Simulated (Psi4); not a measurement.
# GaH2ClO (SMILES [OH][GaH][Cl]) at HSE06/def2-SVPD, part 2 of 2

Psi4 1.11. Earlier steps stand in the parts before.

## 3. The triplet

calc.inp reads:

```
memory 2200 mb

molecule {
  0 3
  O     -1.152400     0.516000    -0.496900
  Ga     0.470000     0.208100     0.146200
  Cl     0.927500    -1.856600     0.504600
  H     -1.672300    -0.281800    -0.622300
  H      1.477200     1.340600     0.426900
  symmetry c1
  no_reorient
  no_com
}

set {
  reference uks
  puream true
  e_convergence 1e-09
  d_convergence 1e-08
  scf_type pk
  dft_radial_points 99
  dft_spherical_points 590
  maxiter 100
}

E, wfn = gradient("hse06/def2-SVPD", return_wfn=True)
oeprop(wfn, "WIBERG_LOWDIN_INDICES", "LOWDIN_CHARGES", "QUADRUPOLE", title="HSE06")
```

Run with:

```sh
psi4 -i calc.inp -o calc.out -n 1
```

calc.out:

```text
Psi4 1.11 release

gradient() will perform analytic gradient computation.

   => Loading Basis Set <=

    Name: DEF2-SVPD
    Role: ORBITAL
    Keyword: BASIS

         ---------------------------------------------------------
                                   SCF
                              UKS Reference
                        1 Threads,   2098 MiB Core
         ---------------------------------------------------------

  ==> Geometry <==

    Molecular point group: c1
    Full point group: C1

    Geometry (in Angstrom), charge = 0, multiplicity = 3:

       Center              X                  Y                   Z               Mass
    ------------   -----------------  -----------------  -----------------  -----------------
         O           -1.152400000000     0.516000000000    -0.496900000000    15.994914619570
         GA           0.470000000000     0.208100000000     0.146200000000    68.925573500000
         CL           0.927500000000    -1.856600000000     0.504600000000    34.968852682000
         H           -1.672300000000    -0.281800000000    -0.622300000000     1.007825032230
         H            1.477200000000     1.340600000000     0.426900000000     1.007825032230

  Running in c1 symmetry.

  Rotational constants: A =      0.47246  B =      0.09341  C =      0.07800 [cm^-1]
  Rotational constants: A =  14164.00409  B =   2800.30544  C =   2338.37367 [MHz]
  Nuclear repulsion =  255.054728086578365

  Charge       = 0
  Multiplicity = 3
  Electrons    = 58
  Nalpha       = 30
  Nbeta        = 28

  ==> Algorithm <==

  SCF Algorithm Type is PK.
  DIIS enabled.
  MOM disabled.
  Fractional occupation disabled.
  Guess Type is SAD.
  Energy threshold   = 1.00e-09
  Density threshold  = 1.00e-08
  Integral threshold = 1.00e-12

  ==> Primary Basis <==

  Basis Set: DEF2-SVPD
    Blend: DEF2-SVPD
    Number of shells: 42
    Number of basis functions: 104
    Number of Cartesian functions: 112
    Spherical Harmonics?: true
    Max angular momentum: 2

  ==> DFT Potential <==

   => LibXC <=

    Version 7.1.2

   => Composite Functional: HSE06 <=

    HSE06 Hyb-GGA Exchange-Correlation Functional

    Deriv               =              1
    GGA                 =           TRUE
    Meta                =          FALSE

    Exchange Hybrid     =           TRUE
    MP2 Hybrid          =          FALSE

   => Exchange Functionals <=

    1.0000   short-range part of the PBE (default w=0 gives PBEh) [omega = 0.1100]
    -0.2500   short-range part of the PBE (default w=0 gives PBEh) [omega = 0.1100]

   => Exact (HF) Exchange <=

    -0.2500            HF,LR [omega = 0.1100]
    0.2500               HF

   => Correlation Functionals <=

    1.0000   Perdew, Burke & Ernzerhof

   => LibXC Density Thresholds  <==

    XC_HYB_GGA_XC_HSE06:  1.00E-15

   => Molecular Quadrature <=

    Radial Scheme          =       TREUTLER
    Pruning Scheme         =           NONE
    Nuclear Scheme         =       TREUTLER

    Blocking Scheme        =         OCTREE
    BS radius alpha        =              1
    Pruning alpha          =              1
    Radial Points          =             99
    Spherical Points       =            590
    Total Points           =         281452
    Total Blocks           =           2121
    Max Points             =            256
    Max Functions          =            102
    Weights Tolerance      =       1.00E-15

  ==> Integral Setup <==

  Using in-core PK algorithm.
   Calculation information:
      Number of atoms:                   5
      Number of AO shells:              42
      Number of primitives:             80
      Number of atomic orbitals:       112
      Number of basis functions:       104

      Integral cutoff                 1.00e-12
      Number of threads:                 1

  Performing in-core PK
  Using 44725590 doubles for integral storage.
  We computed 382360 shell quartets total.
  Whereas there are 408156 unique shell quartets.

  Computing range-separated integrals for PK
  We computed 382360 wK shell quartets total.
  Whereas there are 408156 wK unique shell quartets.

  ==> DiskJK: Disk-Based J/K Matrices <==

    J tasked:                  Yes
    K tasked:                  Yes
    wK tasked:                 Yes
    Omega:               1.100E-01
    Memory [MiB]:              892
    Schwarz Cutoff:          1E-12

  Cached 50.0% of DFT collocation blocks in 0.334 [GiB].

  Minimum eigenvalue in the overlap matrix is 4.6229488846E-04.
  Reciprocal condition number of the overlap matrix is 7.1039377426E-05.
    Using symmetric orthogonalization.

  ==> Pre-Iterations <==

  SCF Guess: Superposition of Atomic Densities via on-the-fly atomic UHF (no occupation information).

   -------------------------
    Irrep   Nso     Nmo
   -------------------------
     A        104     104
   -------------------------
    Total     104     104
   -------------------------

  ==> Iterations <==

                        Total Energy        Delta E     RMS |[F,P]|

[... 1 line left out ...]
   @UKS iter   1: -2458.19263060447111   -1.00091e+00   2.61273e-02 DIIS/ADIIS
[... 1 line left out ...]
   @UKS iter   3: -2459.49166016034906   -6.34206e+01   1.68625e-02 DIIS/ADIIS
[... 1 line left out ...]
   @UKS iter   5: -2460.31456621753796   -5.81529e-01   4.13666e-03 DIIS/ADIIS
[... 1 line left out ...]
   @UKS iter   7: -2460.37691569281424   -8.92118e-02   2.83987e-03 DIIS/ADIIS
[... 1 line left out ...]
   @UKS iter   9: -2460.34571148363648    4.16520e-02   3.39570e-03 DIIS/ADIIS
[... 1 line left out ...]
   @UKS iter  11: -2460.43413230982469   -2.23911e-02   2.77409e-04 DIIS/ADIIS
[... 1 line left out ...]
   @UKS iter  13: -2460.43467971359087   -1.00649e-04   4.54949e-04 DIIS/ADIIS
[... 1 line left out ...]
   @UKS iter  15: -2460.43500228449830   -2.24582e-04   4.36461e-04 DIIS/ADIIS
[... 1 line left out ...]
   @UKS iter  17: -2460.43569813268277   -2.54783e-04   2.25625e-04 DIIS/ADIIS
[... 1 line left out ...]
   @UKS iter  19: -2460.43590299105244   -5.19594e-06   1.17954e-04 DIIS/ADIIS
[... 1 line left out ...]
   @UKS iter  21: -2460.43610633329945   -1.49143e-04   6.78335e-05 DIIS
[... 1 line left out ...]
   @UKS iter  23: -2460.43630783432036   -7.10271e-05   7.31582e-05 DIIS
[... 1 line left out ...]
   @UKS iter  25: -2460.43636490553945   -3.08107e-05   1.51995e-05 DIIS
[... 1 line left out ...]
   @UKS iter  27: -2460.43637184260842   -1.01430e-06   6.99925e-06 DIIS
[... 1 line left out ...]
   @UKS iter  29: -2460.43637231214279   -6.33054e-08   5.27051e-07 DIIS
[... 1 line left out ...]
   @UKS iter  31: -2460.43637231460298    2.82216e-09   3.99222e-07 DIIS
[... 1 line left out ...]
   @UKS iter  33: -2460.43637232402170   -5.27280e-09   1.00027e-07 DIIS
[... 1 line left out ...]
   @UKS iter  35: -2460.43637232495757   -1.04592e-11   6.28799e-09 DIIS
[... 9 lines left out ...]
   @Spin Contamination Metric:   6.853204688E-03
[... 1 line left out ...]
   @S^2 Observed:                2.006853205E+00
[... 1 line left out ...]
   @S   Observed:                1.000000000E+00
[... 45 lines left out ...]
  @UKS Final Energy: -2460.43637232495757
[... 4 lines left out ...]
    One-Electron Energy =               -3930.9129852676151131
[... 1 line left out ...]
    DFT Exchange-Correlation Energy =     -85.5415468605521880
[... 1 line left out ...]
    VV10 Nonlocal Energy =                  0.0000000000000000
[... 24 lines left out ...]
 Dipole X            :        -40.0066599           39.5391177           -0.4675423
[... 1 line left out ...]
 Dipole Z            :        -17.0944691           16.8937736           -0.2006955
[... 6 lines left out ...]
         ------------------------------------------------------------
                                   SCF GRAD
         ------------------------------------------------------------

  ==> Geometry <==

    Molecular point group: c1
    Full point group: C1

    Geometry (in Angstrom), charge = 0, multiplicity = 3:

       Center              X                  Y                   Z               Mass
    ------------   -----------------  -----------------  -----------------  -----------------
         O           -1.152400000000     0.516000000000    -0.496900000000    15.994914619570
         GA           0.470000000000     0.208100000000     0.146200000000    68.925573500000
         CL           0.927500000000    -1.856600000000     0.504600000000    34.968852682000
         H           -1.672300000000    -0.281800000000    -0.622300000000     1.007825032230
         H            1.477200000000     1.340600000000     0.426900000000     1.007825032230

  Nuclear repulsion =  255.054728086578365

  ==> Basis Set <==

  Basis Set: DEF2-SVPD
    Blend: DEF2-SVPD
    Number of shells: 42
    Number of basis functions: 104
    Number of Cartesian functions: 112
    Spherical Harmonics?: true
    Max angular momentum: 2

  ==> DirectJKGrad: Integral-Direct SCF Gradients <==

    Gradient:                    1
    J tasked:                  Yes
    K tasked:                  Yes
    wK tasked:                 Yes
    Omega:               1.100E-01
    Integrals threads:           1
    Schwarz Cutoff:          1E-12

  ==> DFT Potential <==

   => LibXC <=

    Version 7.1.2

   => Composite Functional: HSE06 <=

    HSE06 Hyb-GGA Exchange-Correlation Functional

    Deriv               =              1
    GGA                 =           TRUE
    Meta                =          FALSE

    Exchange Hybrid     =           TRUE
    MP2 Hybrid          =          FALSE

   => Exchange Functionals <=

    1.0000   short-range part of the PBE (default w=0 gives PBEh) [omega = 0.1100]
    -0.2500   short-range part of the PBE (default w=0 gives PBEh) [omega = 0.1100]

   => Exact (HF) Exchange <=

    -0.2500            HF,LR [omega = 0.1100]
    0.2500               HF

   => Correlation Functionals <=

    1.0000   Perdew, Burke & Ernzerhof

   => LibXC Density Thresholds  <==

    XC_HYB_GGA_XC_HSE06:  1.00E-15

   => Molecular Quadrature <=

    Radial Scheme          =       TREUTLER
    Pruning Scheme         =           NONE
    Nuclear Scheme         =       TREUTLER

    Blocking Scheme        =         OCTREE
    BS radius alpha        =              1
    Pruning alpha          =              1
    Radial Points          =             99
    Spherical Points       =            590
    Total Points           =         281452
    Total Blocks           =           2121
    Max Points             =            256
    Max Functions          =            102
    Weights Tolerance      =       1.00E-15

  -Total Gradient:
     Atom            X                  Y                   Z
    ------   -----------------  -----------------  -----------------
       1        0.040481335679    -0.010607306161     0.021224209468
       2       -0.040016548745    -0.011837245219    -0.013674908058
       3       -0.003820677757     0.020969235926    -0.002527847971
       4        0.007092599467     0.004950032179    -0.002141766492
       5       -0.003728923903    -0.003511143319    -0.002876943740

	total time  =         10 seconds =       0.17 minutes

Properties will be evaluated at   0.000000,   0.000000,   0.000000 [a0]

Properties computed using the HSE06 density matrix

 Multipole Moments:

 ------------------------------------------------------------------------------------
     Multipole            Electronic (a.u.)      Nuclear  (a.u.)        Total (a.u.)
 ------------------------------------------------------------------------------------

 L = 1.  Multiply by 2.5417464519 to convert [e a0] to [Debye]
 Dipole X            :        -40.0066599           39.5391177           -0.4675423
 Dipole Y            :         37.1613792          -37.6514702           -0.4900910
 Dipole Z            :        -17.0944691           16.8937736           -0.2006955
 Magnitude           :                                                    0.7064444

 L = 2.  Multiply by 1.3450342976 to convert [e a0^2] to [Debye ang]
 Quadrupole XX       :       -157.5793165          132.3978337          -25.1814828
 Quadrupole XY       :        103.8526781         -101.9447669            1.9079111
 Quadrupole XZ       :        -56.8502083           58.3466425            1.4964342
[... 5 lines of this table left out ...]
 Traceless ZZ        :        100.2580462         -102.3119611           -2.0539149

 ------------------------------------------------------------------------------------
  Lowdin Charges: (a.u.)
   Center  Symbol    Alpha    Beta     Spin     Total
       1     O     4.36595  3.84297  0.52298 -0.20891
       2    GA    15.70677 15.00026  0.70652  0.29297
       3    CL     8.73260  8.20105  0.53155  0.06635
       4     H     0.53958  0.53560  0.00398 -0.07517
       5     H     0.65510  0.42013  0.23497 -0.07523

  Total alpha = 30.00000, Total beta = 28.00000, Total charge = -0.00000

  Wiberg Bond Indices using Orthogonal Lowdin Orbitals:

  Total Bond Index:
  Irrep: 1 Size: 5 x 5

                 1                   2                   3                   4                   5

    1     0.00000000000000     1.33371492158096     0.42057619104312     1.42371369616656     0.20372996814252
    2     1.33371492158096     0.00000000000000     1.68428720158870     0.13926351550544     0.88970503937073
    3     0.42057619104312     1.68428720158870     0.00000000000000     0.05119254888393     0.23606332413199
    4     1.42371369616656     0.13926351550544     0.05119254888393     0.00000000000000     0.01002952436136
    5     0.20372996814252     0.88970503937073     0.23606332413199     0.01002952436136     0.00000000000000

  Alpha Contribution:
  Irrep: 1 Size: 5 x 5

                 1                   2                   3                   4                   5

    1     0.00000000000000     0.70825288209303     0.11024735277427     0.73355278957992     0.09309033636563
    2     0.70825288209303     0.00000000000000     0.89147200764615     0.06791468764407     0.59272760254467
    3     0.11024735277427     0.89147200764615     0.00000000000000     0.01480346077314     0.09961944597401
    4     0.73355278957992     0.06791468764407     0.01480346077314     0.00000000000000     0.00352334834442
    5     0.09309033636563     0.59272760254467     0.09961944597401     0.00352334834442     0.00000000000000

  Beta Contribution:
  Irrep: 1 Size: 5 x 5

                 1                   2                   3                   4                   5

    1     0.00000000000000     0.62546203948792     0.31032883826884     0.69016090658664     0.11063963177689
    2     0.62546203948792     0.00000000000000     0.79281519394255     0.07134882786137     0.29697743682606
    3     0.31032883826884     0.79281519394255     0.00000000000000     0.03638908811080     0.13644387815799
    4     0.69016090658664     0.07134882786137     0.03638908811080     0.00000000000000     0.00650617601694
    5     0.11063963177689     0.29697743682606     0.13644387815799     0.00650617601694     0.00000000000000

  Atomic Valences:

 #  #
 Irrep: 1
      1:    3.381734776933153
      2:    4.046970678045822
      3:    2.392119265647741
      4:    1.624199284917291
      5:    1.339527856006606

    Psi4 run time: 0:01:18.87
```

It took 80 s on 1 thread of Intel Xeon 6975P-C (Granite Rapids), shared host; peak memory 0.91 GiB.

## 4. Results

The summary covers parts 1 to 2.

Level: HSE06/def2-SVPD.

```
                                        quantity           value
                           singlet: total energy  -2460.66432 Eh
                          singlet: dipole moment          0.57 D
                            singlet: HOMO energy        -8.68 eV
                            singlet: LUMO energy        -1.65 eV
                          singlet: HOMO–LUMO gap         7.02 eV
               singlet: largest force on an atom      0.381 eV/Å
                           triplet: total energy  -2460.43637 Eh
                          triplet: dipole moment          1.80 D
     triplet: HOMO energy (highest over α and β)        -2.87 eV
                                   triplet: ⟨S²⟩           2.007
               triplet: largest force on an atom      2.413 eV/Å
vertical energy of the triplet above the singlet        6.203 eV
```

What this shows: At this shape the triplet lies 6.20 eV (598 kJ/mol) above the singlet. The largest force (singlet) is 0.38 eV/Å: the shape isn't a stationary point for this species at this level. Mulliken charges (singlet) run from -0.66 on O1 to +1.04 on Ga2; in a basis this large or diffuse they mean little.
